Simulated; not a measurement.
# AuBr3: the cost of one run

Method: DFT PBE+U (U = 8 eV, J = 0.9 eV on Au d), plane waves, PAW, no spin–orbit coupling unless a run says so.

### Step 1. The structure to begin with

The structure is cubic, space group Pm-3m (No. 221). The conventional cell has a = 5.657 Å, b = 5.657 Å, c = 5.657 Å, α = 90.00°, β = 90.00°, γ = 90.00°. Around Au (site symmetry m-3m) lie 6 Br at 2.83 Å. Br (site symmetry 4/mmm) is surrounded by 2 Au at 2.83 Å.

Structure file:

```xyz
4
Lattice="5.6572 0.0000 0.0000 0.0000 5.6572 0.0000 0.0000 0.0000 5.6572" Properties=species:S:1:pos:R:3 pbc="T T T"
Au    0.0000    0.0000    0.0000
Br    2.8286    0.0000    0.0000
Br    0.0000    0.0000    2.8286
Br    0.0000    2.8286    0.0000
```

Magnetic order typed: ferromagnetic.

An earlier series on this cell reached its lowest free state from «natural orbitals of the symmetric run, filled by rank», perhaps among other starts.

### Step 2. Random orbitals: single harmonics, second filling

input.yaml

```yaml
crystal:
  lattice:
    - [5.65721963, 0.0, 0.0]
    - [0.0, 5.65721963, 0.0]
    - [0.0, 0.0, 5.65721963]
  atoms:
    - { symbol: Au, position: [0.0, 0.0, 0.0], spin: 0.3 }
    - { symbol: Br, position: [0.5, 0.0, 0.0] }
    - { symbol: Br, position: [0.0, 0.0, 0.5] }
    - { symbol: Br, position: [0.0, 0.5, 0.0] }
basis:
  ecutwfc: 420
  ecutrho_ratio: 4
kpoints:
  mp_grid: { grid: [4, 4, 4] }
hamiltonian:
  xc: pbe
  hubbard:
    sites:
      - { site: 0, l: d, u: 8.0, j: 0.9, starting_ns: [{ spin: up, occupation_matrix: s0up }, { spin: down, occupation_matrix: s0down }] }
    occupation_matrices:
      s0up:
        matrix:
          - [0.97, 0.0, 0.0, 0.0, 0.0]
          - [0.0, 0.97, 0.0, 0.0, 0.0]
          - [0.0, 0.0, 0.97, 0.0, 0.0]
          - [0.0, 0.0, 0.0, 0.97, 0.0]
          - [0.0, 0.0, 0.0, 0.0, 0.02]
      s0down:
        matrix:
          - [0.97, 0.0, 0.0, 0.0, 0.0]
          - [0.0, 0.97, 0.0, 0.0, 0.0]
          - [0.0, 0.0, 0.97, 0.0, 0.0]
          - [0.0, 0.0, 0.0, 0.02, 0.0]
          - [0.0, 0.0, 0.0, 0.0, 0.97]
    ns_hold: { iters: 5 }
scf:
  occupations: { method: gaussian, width: 0.05 }
  lower_state_search: "off"
  max_iter: 150
output:
  forces: true
  stress: true
  eigenvalues: true
  populations: true
  hubbard: { sites: [{ site: 0, l: d }] }
magnetization:
  spin_polarized: true
```

The typed matrices put 0.97 on the chosen orbitals and 0.02 on the others, and are held for 5 cycles.

On the command line:

```
> dft run input.yaml --threads 2 --pin off --max-ram 3072MiB --backend cpu --events-out ev --progress --plain --runs-dir out
```

Q: Estimate wall time and peak memory on 2 threads of Arm Neoverse N1, shared host.

About 24 s, with a peak of 0.5 GiB.
